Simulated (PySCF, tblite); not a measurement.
**C3H12AsNSi: geometry, infrared bands and NMR shifts**

What infrared bands and NMR shifts should C3H12AsNSi (`CC[AsH][SiH2]NC`) show?

Programs: tblite 0.8.0 and PySCF 2.14.0, with density-fitted response routines of our own. Each step states its level of theory. These are calculated values for one molecule in the gas phase, unless marked as measured. Atoms count from 0, in the outputs and in this text.

## (1) Starting geometry

18 atoms, charge 0, multiplicity 1; geometry from: force field or distance geometry start.

Bonds of the start (Å): C0–C1 1.52, C1–As2 1.90, As2–Si3 2.23, Si3–N4 1.78, N4–C5 1.45, C0–H6 1.13, C0–H7 1.12, C0–H8 1.09, C1–H9 1.13, C1–H10 1.11, As2–H11 1.54, Si3–H12 1.46, Si3–H13 1.48, N4–H14 1.04, C5–H15 1.12, C5–H16 1.12, C5–H17 1.09.

## (2) Optimising the geometry with GFN2-xTB

What the job is given:

```
{"job": {"kind": "relax", "xc": "GFN2-xTB", "basis": "xTB"}, "charge": 0, "multiplicity": 1}
C     -1.964600    -1.147300    -0.389900
C     -2.347000     0.305400    -0.185500
As    -1.095600     1.620500    -0.743600
Si     1.102300     1.331800    -0.462100
N      1.490000    -0.269400     0.218800
C      2.752700    -0.805400    -0.238200
H     -2.941600    -1.688600    -0.553800
H     -1.566100    -1.537300     0.580400
H     -1.275900    -1.312900    -1.212900
H     -2.610500     0.400300     0.911800
H     -3.318900     0.441700    -0.712200
H     -1.586000     2.715200    -1.705500
H      1.807400     1.604700    -1.710700
H      1.630200     2.309100     0.521400
H      0.708900    -0.949300     0.120700
H      3.531200    -0.680700     0.551800
H      2.585800    -1.911400    -0.335000
H      3.088900    -0.420200    -1.196900
```

The run is started by

```sh
> OMP_NUM_THREADS=1 python probes_run.py task.json out
```

This one command runs all jobs of the session in turn.

What it wrote:

```text
step      E/eV     max force
  0    -530.12745    2.534
  1    -530.43370    2.383
  2    -530.70744    2.772
  3    -531.10516    2.313
  4    -531.38274    2.122
  5    -531.68062    1.213
  6    -531.77318    0.737
  7    -531.83591    0.712
  8    -531.88967    0.792
  9    -531.95688    0.710
 10    -532.00894    0.643
 11    -532.05972    0.603
 12    -532.10752    0.589
 13    -532.14874    0.542
 14    -532.17646    0.397
 15    -532.19799    0.358
 16    -532.21787    0.393
 17    -532.23569    0.385
 18    -532.24940    0.235
 19    -532.25757    0.234
 20    -532.26737    0.289
 21    -532.27649    0.304
 22    -532.28398    0.243
 23    -532.28907    0.169
 24    -532.29427    0.185
 25    -532.30001    0.223
 26    -532.30754    0.191
 27    -532.31210    0.167
 28    -532.31635    0.206
 29    -532.31972    0.168
 30    -532.32264    0.126
 31    -532.32483    0.110
 32    -532.32659    0.170
 33    -532.32800    0.098
 34    -532.32911    0.089
 35    -532.33017    0.085
 36    -532.33141    0.099
 37    -532.33332    0.139
 38    -532.33528    0.152
 39    -532.33695    0.124
 40    -532.33834    0.091
 41    -532.33975    0.103
 42    -532.34107    0.090
 43    -532.34212    0.082
 44    -532.34285    0.062
 45    -532.34347    0.059
 46    -532.34423    0.078
 47    -532.34514    0.094
 48    -532.34599    0.067
 49    -532.34662    0.054
 50    -532.34711    0.060
 51    -532.34761    0.085
 52    -532.34815    0.084
 53    -532.34871    0.055
 54    -532.34929    0.063
 55    -532.34999    0.071
 56    -532.35099    0.095
 57    -532.35243    0.103
 58    -532.35422    0.106
 59    -532.35609    0.114
 60    -532.35796    0.123
 61    -532.36000    0.120
 62    -532.36231    0.125
 63    -532.36504    0.128
 64    -532.36826    0.133
 65    -532.37167    0.227
 66    -532.37371    0.281
 67    -532.37974    0.180
 68    -532.38480    0.166
 69    -532.38809    0.100
 70    -532.39025    0.203
 71    -532.39196    0.103
 72    -532.39331    0.117
 73    -532.39568    0.178
 74    -532.39822    0.138
 75    -532.40043    0.132
 76    -532.40377    0.123
 77    -532.40657    0.137
 78    -532.41130    0.161
 79    -532.41658    0.136
 80    -532.42099    0.116
 81    -532.42312    0.265
 82    -532.42419    0.300
 83    -532.43076    0.132
 84    -532.43505    0.135
 85    -532.44473    0.167
 86    -532.44865    0.180
 87    -532.45526    0.165
 88    -532.46202    0.190
 89    -532.46766    0.251
 90    -532.47371    0.212
 91    -532.48117    0.154
 92    -532.48961    0.161
 93    -532.49384    0.157
 94    -532.49979    0.164
 95    -532.50370    0.178
 96    -532.50659    0.123
 97    -532.50875    0.111
 98    -532.51034    0.095
 99    -532.51131    0.100
100    -532.51219    0.078
101    -532.51353    0.095
102    -532.51492    0.126
103    -532.51673    0.106
104    -532.51834    0.100
105    -532.51964    0.080
106    -532.52074    0.073
107    -532.52178    0.077
108    -532.52282    0.081
109    -532.52372    0.077
110    -532.52460    0.089
111    -532.52562    0.082
112    -532.52692    0.102
113    -532.52824    0.089
114    -532.52928    0.085
115    -532.52981    0.065
116    -532.53014    0.047
117    -532.53042    0.050
118    -532.53076    0.048
119    -532.53118    0.046
120    -532.53179    0.063
121    -532.53262    0.088
122    -532.53376    0.104
123    -532.53515    0.108
124    -532.53665    0.088
125    -532.53803    0.073
126    -532.53916    0.066
127    -532.54007    0.077
128    -532.54091    0.062
129    -532.54178    0.067
130    -532.54283    0.078
131    -532.54384    0.079
132    -532.54574    0.090
133    -532.54794    0.108
134    -532.55079    0.129
135    -532.55368    0.124
136    -532.55631    0.125
137    -532.55853    0.167
138    -532.56054    0.160
139    -532.56228    0.102
140    -532.56349    0.064
141    -532.56413    0.054
142    -532.56483    0.047
143    -532.56529    0.052
144    -532.56583    0.058
145    -532.56647    0.060
146    -532.56709    0.062
147    -532.56776    0.066
148    -532.56852    0.070
149    -532.56937    0.064
150    -532.57010    0.072
151    -532.57072    0.072
152    -532.57113    0.050
153    -532.57140    0.031
154    -532.57151    0.026
155    -532.57171    0.029
156    -532.57185    0.032
157    -532.57202    0.033
158    -532.57218    0.030
159    -532.57232    0.022
160    -532.57243    0.017
161    -532.57250    0.018
162    -532.57257    0.020
163    -532.57265    0.018
164    -532.57275    0.022
165    -532.57284    0.023
166    -532.57293    0.021
167    -532.57304    0.032
168    -532.57320    0.043
169    -532.57344    0.051
170    -532.57374    0.054
171    -532.57404    0.048
172    -532.57432    0.039
173    -532.57459    0.033
174    -532.57485    0.040
175    -532.57508    0.051
176    -532.57538    0.058
177    -532.57573    0.051
178    -532.57599    0.034
179    -532.57611    0.039
180    -532.57620    0.023
181    -532.57626    0.021
182    -532.57635    0.022
183    -532.57643    0.024
184    -532.57650    0.017
185    -532.57654    0.012
186    -532.57656    0.016
187    -532.57659    0.013
188    -532.57661    0.008
```

Step by step: (not every step is listed)

```
step  energy from step 0 (eV)  largest force (eV/Å)
   0                   0.0000                2.5343
   1                  -0.3063                2.3833
   2                  -0.5800                2.7722
   3                  -0.9777                2.3132
   4                  -1.2553                2.1218
   5                  -1.5532                1.2134
   6                  -1.6457                0.7373
   7                  -1.7085                0.7116
   8                  -1.7622                0.7917
  25                  -2.1726                0.2231
  42                  -2.2136                0.0900
  59                  -2.2286                0.1140
  76                  -2.2763                0.1227
  93                  -2.3664                0.1572
 110                  -2.3972                0.0887
 127                  -2.4126                0.0767
 144                  -2.4384                0.0584
 161                  -2.4451                0.0180
 178                  -2.4485                0.0341
 183                  -2.4490                0.0241
 184                  -2.4491                0.0167
 185                  -2.4491                0.0121
 186                  -2.4491                0.0165
 187                  -2.4491                0.0131
 188                  -2.4492                0.0079
```

Distances of close pairs at the start and the end, largest changes first:

```
   bond  before (Å)  after (Å)  change (Å)
As2–Si3       2.235      2.326      +0.091
 C1–As2       1.899      1.990      +0.091
 Si3–N4       1.783      1.723      -0.059
  C0–H6       1.129      1.091      -0.038
  C1–H9       1.132      1.095      -0.037
  C0–H7       1.119      1.088      -0.031
 C5–H16       1.123      1.092      -0.031
As2–H11       1.538      1.508      -0.030
```

The final coordinates are the input of the step that follows.

## (3) Infrared spectrum with GFN2-xTB

What the job is given:

```
{"job": {"kind": "ir", "xc": "GFN2-xTB", "basis": "xTB"}, "charge": 0, "multiplicity": 1}
C     -2.007539    -0.732915    -1.235105
C     -2.187049     0.070034     0.043388
As    -1.172745     1.778920     0.146938
Si     0.896529     1.083516    -0.655649
N      1.395302    -0.196399     0.385053
C      2.686683    -0.822239     0.266330
H     -2.649483    -1.614568    -1.231059
H     -0.976060    -1.063410    -1.338691
H     -2.265191    -0.129568    -2.105912
H     -1.889899    -0.536102     0.905772
H     -3.248051     0.308594     0.180582
H     -1.576456     2.257570    -1.224777
H      0.984063     0.502076    -2.006925
H      1.828727     2.235338    -0.687342
H      1.092348    -0.158840     1.348707
H      3.480587    -0.247179     0.756165
H      2.666513    -1.824010     0.700742
H      2.932963    -0.904503    -0.789393
```

What it wrote:

```text
mode    cm-1     km/mol
  1      37.4      0.48
  2      63.6      0.04
  3      86.5      1.53
  4     106.3      0.45
  5     147.2      1.55
  6     172.8      1.02
  7     245.2      0.37
  8     255.1      2.95
  9     283.3      2.28
 10     394.8     17.26
 11     466.9     36.71
 12     509.6     54.82
 13     530.8     78.83
 14     572.4     33.41
 15     646.9     23.13
 16     657.6     34.18
 17     720.3    354.59
 18     783.5     50.28
 19     807.8     81.84
 20     855.4    267.70
 21     989.5     10.59
 22    1011.8      9.43
 23    1063.4     39.43
 24    1072.0     13.09
 25    1111.2      2.35
 26    1157.9     80.03
 27    1238.2      4.24
 28    1263.0      6.91
 29    1361.7     67.32
 30    1411.5      2.53
 31    1424.1      3.03
 32    1463.1      0.17
 33    1493.8      2.56
 34    1495.3      3.16
 35    1501.0      5.75
 36    1505.1      2.15
 37    1873.1    767.02
 38    2072.0    429.56
 39    2154.3    254.46
 40    2901.2     67.06
 41    2905.4     69.71
 42    2925.5     51.37
 43    2968.8     57.04
 44    2991.5     73.79
 45    3000.3     35.76
 46    3027.1     25.63
 47    3035.1     24.94
 48    3411.0      9.92
```

The strongest bands and the atoms that carry them (share of the mass-weighted mode):

```
cm⁻¹  km/mol                       atoms
 531    78.8           C1 52 %, As2 14 %
 720   354.6          H12 40 %, H13 36 %
 808    81.8  N4 33 %, Si3 33 %, C5 11 %
 855   267.7          H12 49 %, H13 44 %
1158    80.0  N4 43 %, C5 36 %, H14 14 %
1873   767.0                    H11 99 %
2072   429.6                    H13 92 %
2154   254.5                    H12 92 %
```

## (4) NMR shieldings: PBE0/pcSseg-1

The job, as its differences from that of step 3:

```diff
@@ -1,2 +1,2 @@
-{"job": {"kind": "ir", "xc": "GFN2-xTB", "basis": "xTB"}, "charge": 0, "multiplicity": 1}
+{"job": {"kind": "nmr", "xc": "PBE0", "basis": "pcSseg-1"}, "charge": 0, "multiplicity": 1}
 C     -2.007539    -0.732915    -1.235105
```

Method: GIAO PBE0/pcSseg-1 NMR shielding, non-relativistic, gas phase.

What it wrote:

```text
coarse grid: 64072 points
cycle   1  E = -2700.7386276840  dE = -5.114e-01  |g| = 7.922e-01  |ddm| = 3.735e+00
cycle   2  E = -2700.7042811036  dE =  3.435e-02  |g| = 7.493e-01  |ddm| = 9.867e-01
cycle   3  E = -2700.7916694147  dE = -8.739e-02  |g| = 1.815e-01  |ddm| = 7.569e-01
cycle   4  E = -2700.7991981941  dE = -7.529e-03  |g| = 3.886e-02  |ddm| = 1.955e-01
cycle   5  E = -2700.7994326970  dE = -2.345e-04  |g| = 7.994e-03  |ddm| = 3.108e-02
cycle   6  E = -2700.7994472830  dE = -1.459e-05  |g| = 1.588e-03  |ddm| = 1.049e-02
cycle   7  E = -2700.7994480154  dE = -7.323e-07  |g| = 6.173e-04  |ddm| = 2.753e-03
final grid: 134080 points
cycle   8  E = -2700.7994356551  dE = -1.546e-08  |g| = 8.253e-04  |ddm| = 2.559e-03
cycle   9  E = -2700.7994354896  dE =  1.654e-07  |g| = 1.176e-03  |ddm| = 1.674e-03
cycle  10  E = -2700.7994358216  dE = -3.320e-07  |g| = 5.247e-05  |ddm| = 9.845e-04
cycle  11  E = -2700.7994358224  dE = -7.549e-10  |g| = 8.114e-06  |ddm| = 6.843e-05
converged SCF energy = -2700.7994358224

GIAO shielding tensors (ppm)
atom      isotropic    diamagn.    paramagn.     s11        s22        s33       span
  0 C      165.772     248.530     -82.759    148.672    163.191    185.452     36.781
  1 C      170.534     248.105     -77.571    163.616    166.048    181.938     18.321
  2 As    1714.317    2878.824   -1164.506   1504.702   1577.920   2060.330    555.628
  3 Si     381.065     880.678    -499.613    335.713    345.902    461.578    125.866
  4 N      257.412     324.639     -67.228    215.027    257.757    299.450     84.423
  5 C      152.224     240.279     -88.055    128.250    140.576    187.846     59.596
  6 H       30.122      28.928       1.193     24.751     26.816     38.799     14.048
  7 H       29.795      32.108      -2.313     24.173     30.966     34.247     10.074
  8 H       30.607      30.613      -0.006     26.242     29.191     36.389     10.147
  9 H       30.405      32.289      -1.884     25.898     28.068     37.249     11.352
 10 H       30.016      29.738       0.278     23.630     28.393     38.025     14.394
 11 H       29.286      30.935      -1.649     23.019     24.732     40.107     17.088
 12 H       26.466      30.589      -4.124     23.764     24.937     30.696      6.932
 13 H       26.558      29.242      -2.683     22.800     24.494     32.381      9.581
 14 H       32.260      35.715      -3.455     21.659     33.812     41.310     19.651
 15 H       28.740      26.319       2.421     23.271     26.511     36.437     13.166
 16 H       28.671      27.805       0.865     23.200     26.496     36.317     13.117
 17 H       29.122      28.105       1.017     24.929     27.197     35.239     10.310
```

Wall time 32 s (1 thread of Arm Neoverse V1, shared host); peak memory 0.8 GiB.

Shifts follow as δ = σ(reference) − σ, with reference shieldings (ppm) from runs at the same level and on the same kind of geometry: 1H TMS 31.72, 13C TMS 186.9, 29Si TMS 349.2, 15N NH3 267.7, 75As AsH3 1989. The references are single molecules in the gas phase, so shifts against H2O, NH3, PH3, H3PO4 or CFCl3 are not on the usual liquid scales and can be off by tens of ppm. Shifts against hydride references such as AlH4− lie on their own scale. Atoms listed in one row are averaged.

```
        atoms                              environment  σ (ppm)  δ (ppm)
           C5                methyl carbon bonded to N    152.2     34.7
           C0                            methyl carbon    165.8     21.2
           C1                     sp3 CH2 bonded to As    170.5     16.4
     H12, H13    hydrogen on a silicon bonded to As, N    26.51     5.20
H15, H16, H17  hydrogen on a methyl carbon bonded to N    28.84     2.87
          H11   hydrogen on an arsenic bonded to C, Si    29.29     2.43
   H6, H7, H8              hydrogen on a methyl carbon    30.17     1.54
      H9, H10      hydrogen on an sp3 CH2 bonded to As    30.21     1.51
          H14   hydrogen on a nitrogen bonded to C, Si    32.26    -0.54
          As2               arsenic bonded to C, Si, H     1714      274
          Si3             silicon bonded to As, N, 2 H    381.1    -31.9
           N4              nitrogen bonded to C, Si, H    257.4     10.3
```

Charges from the same density, by scheme (e):

```
atoms  Mulliken    IAO  Hirshfeld  ESP fit
   C0     -0.28  -0.41      -0.12    -0.42
   C1     -0.40  -0.41      -0.11     0.09
  As2     -0.26   0.08       0.07    -0.36
  Si3      0.68   0.67       0.28     0.50
   N4     -0.70  -0.68      -0.25    -0.52
   C5     -0.09  -0.30      -0.07    -0.35
```

Mayer bond orders: C0–C1 1.03, C1–As2 1.00, As2–Si3 0.93, Si3–N4 0.95, N4–C5 0.98.

## (5) What came out

| quantity | value |
| --- | --- |
| strongest single infrared mode (GFN2-xTB) | 1873 cm⁻¹, 767 km/mol |
| zero-point energy (GFN2-xTB) | 88.9 kcal/mol |
| 13C shifts against TMS (PBE0/pcSseg-1) | 34.7, 21.2, 16.4 ppm |
| 1H shifts against TMS (PBE0/pcSseg-1, means over atoms taken as alike) | 5.20, 2.87, 2.43, 1.54, 1.51, -0.54 ppm |
| 75As shifts against AsH3 (PBE0/pcSseg-1) | 274 ppm |
| 29Si shifts against TMS (PBE0/pcSseg-1) | -31.9 ppm |
| 15N shifts against NH3 (PBE0/pcSseg-1) | 10.3 ppm |

Relaxing lowered the energy by 2.449 eV in 188 steps; the close pair that moved most is As2–Si3, from 2.235 to 2.326 Å. No mode is imaginary among the 48: a minimum at this level. The strongest single mode, at 1873 cm⁻¹, moves mainly H11. GFN2-xTB is a fitted tight-binding method: band positions and strengths are rough. Its intensities can rank the bands wrongly. The most deshielded carbon is C5 (methyl carbon bonded to N), at 34.7 ppm: deshielded by the electronegative neighbour. At PBE0/pcSseg-1: Shielding is most anisotropic at As2 (span 556 ppm, paramagnetic term -1165 ppm). Spin-orbit coupling is left out, which matters for shieldings and couplings at and beside the heavy atoms.
